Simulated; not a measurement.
# Be3Cd2S: what a guessed cell relaxes into, part 2 of 2

Where does this trial cell of Be3Cd2S go when cell and atoms are let free?

DFT PBE, scalar-relativistic, plane waves, PAW. The steps go on from the part before.

### Step 4. Relaxation on the finer mesh

The end of the coarse run is made exact in the group found at a tolerance of 0.06 Å and reduced to its primitive cell.

Input file input.yaml:

```yaml
crystal:
  lattice:
    - [2.6909253519, 1.5536064763, 3.4696977398]
    - [-2.6909253519, 1.5536064763, 3.4696977398]
    - [0.0, -3.1072129525, 3.4696977398]
  atoms:
    - { symbol: Be, position: [0.0, 0.5, 0.5] }
    - { symbol: Be, position: [0.5, 0.0, 0.5] }
    - { symbol: Be, position: [0.5, 0.5, 0.0] }
    - { symbol: Cd, position: [0.1314201703, 0.1314201703, 0.1314201703] }
    - { symbol: Cd, position: [0.8685798297, 0.8685798297, 0.8685798297] }
    - { symbol: S, position: [0.5, 0.5, 0.5] }
basis:
  ecutwfc: 420
kpoints:
  mp_grid: { grid: [12, 12, 12] }
hamiltonian:
  xc: pbe
scf:
  occupations: { method: gaussian, width: 0.1 }
output:
  forces: true
  stress: true
  eigenvalues: true
relax:
  adjacent_minimum: "off"
  f_tol: 0.01
  max_steps: 80
  cell: { stress_tol: 0.05 }
```

On the command line:

```bash
$ dft run input.yaml --threads 1 --pin off --max-ram 2560MiB --backend cpu --events-out ev --progress --plain --runs-dir out
```

Standard output:

```text
Warning: RAYON_NUM_THREADS=1 ignored (pool sized by the plan → 1); use --threads N
Engine: dft, aarch64-unknown-linux-gnu
Pseudopotentials: kind: paw
Pseudopotential: Be, paw, valence charge 2, recommended cutoff 420 eV (normal), Be.paw
Pseudopotential: Cd, paw, valence charge 20, recommended cutoff 420 eV (normal), Cd.paw
Pseudopotential: S, paw, valence charge 6, recommended cutoff 420 eV (normal), S.paw
Functional definition: PBE
  parameter kappa = 0.804
  parameter beta = 0.06672455060314922
  exchange = pbe_x(kappa = kappa, mu = beta*pi^2/3)
  correlation = pbe_c(beta = beta)
Crystal: 6 atoms, lattice volume = 87.033 Å³
Basis set: ecut = 420 eV, 1673 PW (Γ), exchange–correlation on 64×64×64 points (8 copies of the dense FFT grid, shifted against one another)
Bands: 32, of which v1, the nominal top of the filled ones, is band 26 counted from 1 (25 counted from 0)
Symmetry: 12 space group operations
Space group: R-3m (ITA 166), of the structure as read, at distance tolerance 4.4e-5 Å
k-points: 189 of 1728
Non-local potential: Be, projectors of the file, l = 0: 2, l = 1: 2, l = 2: 1
Non-local potential: Cd, projectors of the file, l = 0: 3, l = 1: 2, l = 2: 2, l = 3: 1
Non-local potential: S, projectors of the file, l = 0: 2, l = 1: 2, l = 2: 2
PAW form: soft (Blöchl's): semilocal exchange-correlation on the pseudo side does not see the compensation charge
PAW one-centre angular grid: Be, 110 points (default); XC on 64 Gauss nodes
PAW one-centre angular grid: Cd, 590 points (default); XC on 64 Gauss nodes
PAW one-centre angular grid: S, 110 points (default); XC on 64 Gauss nodes
Initial density: superposition of atomic densities (neutral atoms: chi_scale 0, normalization atom), corrected by the library's trained network
Initial wavefunctions: pseudopotential atomic-orbital guess
Functional: x = pbe(κ = 0.804, μ = 0.2195149727645171), c = pbe(β = 0.06672455060314922)
SCF iter   1: F=—  HF=-17687.124941 eV  |F-HF|=—  |Δ(HF+E_count)|=         —  Δρ=3.84e-3  dr2=1.67e-2  ethr=1.77e-3  ⟨swp⟩=6.3  Hψ=25730  notcnv=0
preconditioner: auto → Kerker (q_TF=auto, 2.504 Å⁻¹)  [metal: Δε(μ)=0.028 eV  Ē_g=10.257 eV  σ=0.100 eV  W_gap=0.16  n_scr=20 (ndim 8)  ℏωp=23.9 eV  f_vac=0.000  D(μ)=1.42/eV (n_scr^D=6)]
SCF iter   2: F=—  HF=-17687.122203 eV  |F-HF|=—  |Δ(HF+E_count)|=   2.74e-3  Δρ=2.04e-3  dr2=5.00e-3  ethr=3.21e-5  ⟨swp⟩=1.4  Hψ=7663  notcnv=0
SCF iter   3: F=—  HF=-17687.121311 eV  |F-HF|=—  |Δ(HF+E_count)|=   8.92e-4  Δρ=5.25e-4  dr2=3.45e-4  ethr=9.62e-6  ⟨swp⟩=2.0  Hψ=6912  notcnv=0  defer=2
SCF iter   4: F=—  HF=-17687.121247 eV  |F-HF|=—  |Δ(HF+E_count)|=   6.44e-5  Δρ=9.66e-5  dr2=8.82e-6  ethr=6.63e-7  ⟨swp⟩=2.5  Hψ=8086  notcnv=0  defer=3
SCF iter   5: F=—  HF=-17687.121156 eV  |F-HF|=—  |Δ(HF+E_count)|=   9.06e-5  Δρ=3.95e-5  dr2=1.17e-6  ethr=1.70e-8  ⟨swp⟩=2.0  Hψ=9680  notcnv=0  defer=3
SCF iter   6: F=—  HF=-17687.121156 eV  |F-HF|=—  |Δ(HF+E_count)|=   2.34e-7  Δρ=1.17e-5  dr2=1.14e-7  ethr=2.25e-9  ⟨swp⟩=2.0  Hψ=10255  notcnv=0  defer=3
SCF iter   7: F=-17687.121156 eV  HF=-17687.121156 eV  |F-HF|=6.51e-10  |Δ(HF+E_count)|=   1.13e-8  Δρ=2.12e-6  dr2=4.13e-9  ethr=1.92e-10  ⟨swp⟩=7.7  Hψ=22196  notcnv=0
SCF 1 converged in 7 iterations: F = -17687.121156 eV  dr2 = 4.13e-9
relax step   1: F+E_penalty+E_count = -17687.12115576 eV  Δ(F+E_penalty+E_count) = +0.000e0 eV  max|allowed force component| = 1.720e-2 eV/Å  Δτ_max = 0.0000 Å  P = +0.073 GPa  Ω = 87.033 Å³  (7 SCF iters, dr2 threshold 1.00e-7 eV, accepted)
Crystal: 6 atoms, lattice volume = 87.131 Å³
Initial density: handed on by an earlier stage of this run
Initial wavefunctions: those handed on with the density
iter 1 solved again at ethr=4.56e-8 eV; its pass at ethr=3.10e-3 eV (dr2=2.37e-5 eV) is discarded
SCF iter   1: F=—  HF=-17687.121258 eV  |F-HF|=—  |Δ(HF+E_count)|=         —  Δρ=1.57e-4  dr2=2.98e-5  ethr=4.56e-8  ⟨swp⟩=2.1  Hψ=27491  notcnv=0
preconditioner: auto → Kerker (q_TF=auto, 2.503 Å⁻¹)  [metal: Δε(μ)=0.030 eV  Ē_g=10.275 eV  σ=0.100 eV  W_gap=0.17  n_scr=20 (ndim 8)  ℏωp=23.9 eV  f_vac=0.000  D(μ)=1.44/eV (n_scr^D=6)]
SCF iter   2: F=—  HF=-17687.121170 eV  |F-HF|=—  |Δ(HF+E_count)|=   8.86e-5  Δρ=8.07e-5  dr2=9.47e-6  ethr=4.56e-8  ⟨swp⟩=2.3  Hψ=9319  notcnv=0
SCF iter   3: F=—  HF=-17687.121158 eV  |F-HF|=—  |Δ(HF+E_count)|=   1.13e-5  Δρ=1.77e-5  dr2=5.78e-7  ethr=1.82e-8  ⟨swp⟩=2.0  Hψ=9269  notcnv=0
SCF iter   4: F=—  HF=-17687.121158 eV  |F-HF|=—  |Δ(HF+E_count)|=   1.73e-7  Δρ=7.26e-6  dr2=3.80e-8  ethr=1.11e-9  ⟨swp⟩=2.0  Hψ=9243  notcnv=0
SCF iter   5: F=-17687.121158 eV  HF=-17687.121158 eV  |F-HF|=3.60e-10  |Δ(HF+E_count)|=   1.27e-8  Δρ=1.51e-6  dr2=1.84e-9  ethr=3.56e-11  ⟨swp⟩=4.0  Hψ=17989  notcnv=0
SCF 2 converged in 5 iterations: F = -17687.121158 eV  dr2 = 1.84e-9
relax step   2: F+E_penalty+E_count = -17687.12115823 eV  Δ(F+E_penalty+E_count) = -2.476e-6 eV  max|allowed force component| = 1.097e-2 eV/Å  Δτ_max = 0.0025 Å  P = -0.014 GPa  Ω = 87.131 Å³  energy of the carried Pulay correction = -2.718e-5 eV  (5 SCF iters, dr2 threshold 1.85e-8 eV, accepted)
Crystal: 6 atoms, lattice volume = 87.097 Å³
iter 1 solved again at ethr=8.08e-9 eV; its pass at ethr=3.10e-3 eV (dr2=4.20e-6 eV) is discarded
SCF iter   1: F=—  HF=-17687.121283 eV  |F-HF|=—  |Δ(HF+E_count)|=         —  Δρ=5.26e-5  dr2=4.17e-6  ethr=8.08e-9  ⟨swp⟩=2.0  Hψ=27466  notcnv=0
preconditioner: auto → Kerker (q_TF=auto, 2.504 Å⁻¹)  [metal: Δε(μ)=0.033 eV  Ē_g=10.274 eV  σ=0.100 eV  W_gap=0.19  n_scr=20 (ndim 8)  ℏωp=23.9 eV  f_vac=0.000  D(μ)=1.44/eV (n_scr^D=6)]
SCF iter   2: F=—  HF=-17687.121186 eV  |F-HF|=—  |Δ(HF+E_count)|=   9.73e-5  Δρ=2.95e-5  dr2=1.50e-6  ethr=8.02e-9  ⟨swp⟩=1.2  Hψ=6089  notcnv=0
SCF iter   3: F=—  HF=-17687.121185 eV  |F-HF|=—  |Δ(HF+E_count)|=   4.74e-7  Δρ=6.55e-6  dr2=9.24e-8  ethr=2.89e-9  ⟨swp⟩=2.6  Hψ=8631  notcnv=0
SCF iter   4: F=-17687.121185 eV  HF=-17687.121185 eV  |F-HF|=2.74e-9  |Δ(HF+E_count)|=   3.15e-8  Δρ=2.67e-6  dr2=4.12e-9  ethr=1.45e-11  ⟨swp⟩=2.6  Hψ=21292  notcnv=0
SCF 3 converged in 4 iterations: F = -17687.121185 eV  dr2 = 4.12e-9
relax step   3: F+E_penalty+E_count = -17687.12118529 eV  Δ(F+E_penalty+E_count) = -2.706e-5 eV  max|allowed force component| = 9.015e-4 eV/Å  Δτ_max = 0.0007 Å  P = +0.009 GPa  Ω = 87.097 Å³  energy of the carried Pulay correction = -1.766e-5 eV  (4 SCF iters, dr2 threshold 7.52e-9 eV, accepted)
Initial wavefunctions: pseudopotential atomic-orbital guess (no wavefunctions were taken with the density)
iter 1 solved again at ethr=1.43e-7 eV; its pass at ethr=3.10e-3 eV (dr2=7.46e-5 eV) is discarded
SCF iter   1: F=—  HF=-17687.121296 eV  |F-HF|=—  |Δ(HF+E_count)|=         —  Δρ=2.60e-6  dr2=4.21e-9  ethr=1.43e-7  ⟨swp⟩=3.0  Hψ=39348  notcnv=0
eigensolver tolerance schedule: the retry pair's looser diagonalisation over-reported the residual by 17705.57 of it (diagonalisation noise at 4.54 of the residual, at the tolerance the schedule requests for it); recorded, not acted on — ethr = c·dr2/N_el stays at c = 1.0e-1
preconditioner: auto → Kerker (q_TF=auto, 2.504 Å⁻¹)  [metal: Δε(μ)=0.033 eV  Ē_g=10.275 eV  σ=0.100 eV  W_gap=0.18  n_scr=20 (ndim 8)  ℏωp=23.9 eV  f_vac=0.000  D(μ)=1.44/eV (n_scr^D=6)]
SCF iter   2: F=—  HF=-17687.121204 eV  |F-HF|=—  |Δ(HF+E_count)|=   9.20e-5  Δρ=1.38e-6  dr2=1.35e-9  ethr=8.10e-12  ⟨swp⟩=2.7  Hψ=12641  notcnv=0
SCF iter   3: F=—  HF=-17687.121204 eV  |F-HF|=—  |Δ(HF+E_count)|=  1.35e-10  Δρ=4.89e-7  dr2=2.95e-10  ethr=2.60e-12  ⟨swp⟩=2.8  Hψ=9758  notcnv=0
SCF iter   4: F=-17687.121204 eV  HF=-17687.121204 eV  |F-HF|=2.91e-11  |Δ(HF+E_count)|=  5.46e-11  Δρ=1.70e-7  dr2=4.76e-11  ethr=1.00e-12  ⟨swp⟩=3.0  Hψ=19474  notcnv=0
SCF 4 converged in 4 iterations: F = -17687.121204 eV  dr2 = 4.76e-11
relax step   4: F+E_penalty+E_count = -17687.12120443 eV  Δ(F+E_penalty+E_count) = -1.914e-5 eV  max|allowed force component| = 9.011e-4 eV/Å  Δτ_max = 0.0000 Å  P = +0.009 GPa  Ω = 87.097 Å³  stress off target by 2.18e-2 GPa  SCF on the basis re-selected at this cell (its energy is not comparable with the rows above)  (4 SCF iters)
basis re-selected at this cell: Δ(F+E_penalty+E_count) = -1.914e-5 eV, ΔP = +0.000 GPa vs the last step (what re-selecting the basis moved, of the pressure what is left beyond the Pulay correction that the steps carried, after the strain that the cell walked since its last selection, with what the two solves' SCF thresholds leave and, on support functions, any second-order correction that the steps lacked; it is no measure of the basis error at this ecutwfc). This SCF's stress stands 2.18e-2 GPa from its target on what of the cell is left free (relax.cell.stress_tol is 5.00e-2 GPa) and its largest allowed force component is 9.01e-4 eV/Å (relax.f_tol is 1.00e-2 eV/Å): within both
SCF converged after 4 iterations
Free energy (F): -17687.121204 eV
Harris-Foulkes:  -17687.121204 eV  (|F-HF|=2.91e-11)
Internal energy: -17687.113991 eV  (E = F + TS)
E sigma→0 (E₀):  -17687.117598 eV
Entropy (-TS):   -0.007213 eV (-1.202 meV/atom)
Fermi energy:    11.582187 eV
--- Per-component energies (eV) ---
  E_band       = -851.547077
  E_kinetic    = 1171.587738
  E_local      = -7506.198367  (includes V_loc(G=0)·N_el)
  E_nonlocal   = 104.786039
  E_hartree    = 3526.719674
  E_xc         = -508.773380
  E_vxc        = -592.059226  (∫ρ·V_xc dr)
  E_paw        = -8941.265422  (= ΣΔE_a)
  E_vpaw       = -1083.102754  (= ΣTr[D̂ρ^β])
  E_aug_tail   = 0.000027  (compensation charges beyond the density's cutoff)
  E_ewald      = -5533.970301
  E_smearing   = -0.007213  (= −TS)
  E_closure    = 0.000000  (closes the sum)
  Σ components = -17687.121204   (vs F -17687.121204, Δ=0.00e0)
--- Forces (eV/Å), atoms counted from 1 ---
  atom   1  Be    -0.00000000     0.00000000     0.00000000
  atom   2  Be     0.00000000    -0.00000000     0.00000000
  atom   3  Be     0.00000000     0.00000000     0.00000000
  atom   4  Cd     0.00000000     0.00000000     0.00090106
  atom   5  Cd    -0.00000000    -0.00000000    -0.00090106
  atom   6  S     -0.00000000     0.00000000     0.00000000
  max |Σ_I F_I| component: 2.78e-17 eV/Å
--- Stress (GPa, compression-positive) ---
        0.002550       0.000000       0.000000
        0.000000       0.002550       0.000000
        0.000000       0.000000       0.021777
  P = ⅓ Tr σ = 0.0090 GPa (0.090 kbar)
--- Band table (eV; the first three rows and the last of 189) ---
  k-point 0: bands = ["-91.5520", "-91.5472", "-52.6365", "-52.5959", "-52.5959", "-52.5912", "-52.5912", "-52.5851", "-3.1918", "1.8588", "2.0115", "2.0115", "2.3378", "2.3378", "2.4431", "2.4431", "2.8334", "2.8334", "2.8717", "4.8144", "5.0722", "6.4998", "6.4998", "9.9930", "10.8014", "10.8014", "12.5015", "12.6286", "12.6286", "14.2565", "14.2565", "15.1272"]
  k-point 1: bands = ["-91.5520", "-91.5472", "-52.6365", "-52.5961", "-52.5960", "-52.5911", "-52.5910", "-52.5851", "-3.1791", "1.8554", "2.0082", "2.0274", "2.3184", "2.3259", "2.4458", "2.4702", "2.8127", "2.8350", "2.8833", "4.6466", "5.1586", "6.4845", "6.5890", "9.7276", "10.8625", "11.1270", "11.9278", "12.3879", "13.2654", "14.1604", "14.5971", "15.1020"]
  k-point 2: bands = ["-91.5519", "-91.5472", "-52.6366", "-52.5966", "-52.5961", "-52.5910", "-52.5906", "-52.5850", "-3.1439", "1.8508", "2.0004", "2.0672", "2.2824", "2.3074", "2.4373", "2.5273", "2.7741", "2.8387", "2.8986", "4.3636", "5.2414", "6.4426", "6.7845", "9.4231", "11.0189", "11.1667", "11.8682", "11.9874", "13.7744", "14.1329", "15.2981", "15.3706"]
  k-point 188: bands = ["-91.5510", "-91.5481", "-52.6369", "-52.6003", "-52.6003", "-52.5868", "-52.5868", "-52.5848", "-2.9321", "1.8685", "2.1280", "2.1280", "2.2511", "2.2511", "2.5761", "2.5761", "2.8240", "2.8240", "2.8948", "3.6184", "5.8624", "6.6511", "6.6511", "8.6578", "8.6578", "9.4303", "11.8866", "13.5406", "13.8876", "13.8876", "15.4929", "15.4929"]
--- Relaxed structure (3 steps of the walk, 3 accepted, 1 SCFs on fresh bases) ---
  F+E_penalty+E_count = -17687.12120443 eV   max|allowed force component| = 9.011e-4 eV/Å   (the final SCF, on the basis selected at the relaxed cell)
  cell:  # Å, volume = 87.0968 Å³
    - [2.6913289475265336, 1.5538394923489505, 3.471185231839137]
    - [-2.6913289475265336, 1.5538394923489505, 3.471185231839137]
    - [-1.6766617447881972e-34, -3.1076789846478796, 3.4711852318615284]
  atoms:
    - { symbol: Be, position: [0.0, 0.5, 0.4999999999999999] }
    - { symbol: Be, position: [0.5, 0.0, 0.4999999999999999] }
    - { symbol: Be, position: [0.5, 0.5, 0.0] }
    - { symbol: Cd, position: [0.13124688151888766, 0.13124688151888766, 0.13124688151888764] }
    - { symbol: Cd, position: [0.8687531184811123, 0.8687531184811123, 0.8687531184811121] }
    - { symbol: S, position: [0.5, 0.5, 0.4999999999999999] }
```

It took 95 s on 1 thread of Arm Neoverse V2, shared host; peak memory 0.63 GiB.

Step by step:

```
step  energy from step 1 (eV/cell)  largest force component (eV/Å)  pressure (GPa)  volume (Å³)
   1                        0.0000                          0.0172            0.07        87.03
   2                        0.0000                          0.0110           -0.01        87.13
   3                        0.0000                          0.0009            0.01        87.10
   4                        0.0000                          0.0009            0.01        87.10
```

Step 1 is the start. Step 4 repeats the geometry before it on a plane-wave basis chosen anew for that cell, so its energy need not be comparable with the rows above.

Lengths and angles in the start's conventional setting:

|  | before | after | change |
| --- | --- | --- | --- |
| a (Å) | 5.382 | 5.383 | 0.0 % |
| b (Å) | 5.382 | 5.383 | 0.0 % |
| c (Å) | 10.409 | 10.414 | 0.0 % |
| volume (Å³/atom) | 14.51 | 14.52 | +0.1 % |
| shortest distance (Å) | 2.329 | 2.330 | 0.0 % |
| space group (0.01 Å) | R-3m | R-3m | same |

The run keeps the 12 symmetry operations of the start, so it could not have lowered the symmetry.

### Step 5. Changed: chi_scale 0.3

Input file input.yaml:

```yaml
crystal:
  lattice:
    - [2.6913289475, 1.5538394923, 3.4711852318]
    - [-2.6913289475, 1.5538394923, 3.4711852318]
    - [0.0, -3.1076789846, 3.4711852319]
  atoms:
    - { symbol: Be, position: [0.0, 0.5, 0.5] }
    - { symbol: Be, position: [0.5, 0.0, 0.5] }
    - { symbol: Be, position: [0.5, 0.5, 0.0] }
    - { symbol: Cd, position: [0.1312468815, 0.1312468815, 0.1312468815] }
    - { symbol: Cd, position: [0.8687531185, 0.8687531185, 0.8687531185] }
    - { symbol: S, position: [0.5, 0.5, 0.5] }
basis:
  ecutwfc: 420
kpoints:
  mp_grid: { grid: [12, 12, 12] }
hamiltonian:
  xc: pbe
scf:
  occupations: { method: gaussian, width: 0.1 }
  initial_density: { chi_scale: 0.3 }
output:
  forces: true
  eigenvalues: true
  stress: true
```

On the command line:

```bash
$ dft run input.yaml --threads 1 --pin off --max-ram 2560MiB --backend cpu --events-out ev --progress --plain --runs-dir out
```

Standard output, cut to the lines that bear on the results:

```text
Warning: RAYON_NUM_THREADS=1 ignored (pool sized by the plan → 1); use --threads N
[...]
Pseudopotentials: kind: paw
Pseudopotential: Be, paw, valence charge 2, recommended cutoff 420 eV (normal), Be.paw
Pseudopotential: Cd, paw, valence charge 20, recommended cutoff 420 eV (normal), Cd.paw
Pseudopotential: S, paw, valence charge 6, recommended cutoff 420 eV (normal), S.paw
Functional definition: PBE
[...]
Crystal: 6 atoms, lattice volume = 87.097 Å³
Basis set: ecut = 420 eV, 1673 PW (Γ), exchange–correlation on 64×64×64 points (8 copies of the dense FFT grid, shifted against one another)
Bands: 32, of which v1, the nominal top of the filled ones, is band 26 counted from 1 (25 counted from 0)
Symmetry: 12 space group operations
Space group: R-3m (ITA 166), of the structure as read, at distance tolerance 4.4e-5 Å
k-points: 189 of 1728
[...]
SCF iter   8: F=-17687.121204 eV  HF=-17687.121204 eV  |F-HF|=8.88e-9  |Δ(HF+E_count)|=   4.99e-7  Δρ=6.36e-6  dr2=3.28e-8  ethr=1.92e-10  ⟨swp⟩=8.8  Hψ=29079  notcnv=0
[...]
SCF converged after 8 iterations
Free energy (F): -17687.121204 eV
[...]
E sigma→0 (E₀):  -17687.117598 eV
Entropy (-TS):   -0.007213 eV (-1.202 meV/atom)
Fermi energy:    11.582180 eV
[...]
--- Forces (eV/Å), atoms counted from 1 ---
  atom   1  Be    -0.00000000     0.00000000    -0.00000000
  atom   2  Be     0.00000000     0.00000000     0.00000000
  atom   3  Be     0.00000000     0.00000000     0.00000000
  atom   4  Cd     0.00000000     0.00000000     0.00087798
  atom   5  Cd    -0.00000000    -0.00000000    -0.00087798
  atom   6  S     -0.00000000     0.00000000     0.00000000
[...]
--- Stress (GPa, compression-positive) ---
        0.002391       0.000000       0.000000
        0.000000       0.002391       0.000000
        0.000000       0.000000       0.021843
  P = ⅓ Tr σ = 0.0089 GPa (0.089 kbar)
--- Band table (eV; the first three rows and the last of 189) ---
[...]
```

Run time: 29 s. Hardware: 1 thread of Arm Neoverse V2, shared host; peak memory 0.59 GiB.

| run | ending | energy change | pressure (GPa) | gap (eV) | force (eV/Å) | cycles | time |
| --- | --- | --- | --- | --- | --- | --- | --- |
| step 4 | converged | 0 | 0.0 | 0.00 | 0.00 | - | 95 s |
| variant | converged | 0.0 meV/atom | 0.0 | 0.00 | 0.00 | 8 | 29 s |

With the changed start the energy agrees within 0.5 meV/atom.

### Step 6. Results

This closing draws on all 2 parts. Changes of volume or cell count from the first structure of part 1.

```
                              quantity                                                                        value
symmetry at the end (tolerance 0.05 Å)                                                   space group R-3m (No. 166)
                     conventional cell  a = 5.383 Å, b = 5.383 Å, c = 10.414 Å, α = 90.00°, β = 90.00°, γ = 120.00°
                                volume                                                                14.52 Å³/atom
              energy over the elements                                                                +0.36 eV/atom
                       gap on the mesh                                                                 none (metal)
```

**Reading.** The space group R-3m (No. 166) is kept, and the volume per atom shrinks by 11.7 % from the first guess. With a positive formation energy it can't be a ground state. No finished test with a distortion of lower symmetry is shown, so the end may be a saddle point. Spin polarisation is off in the runs that give these values; a magnetic solution could lie lower.
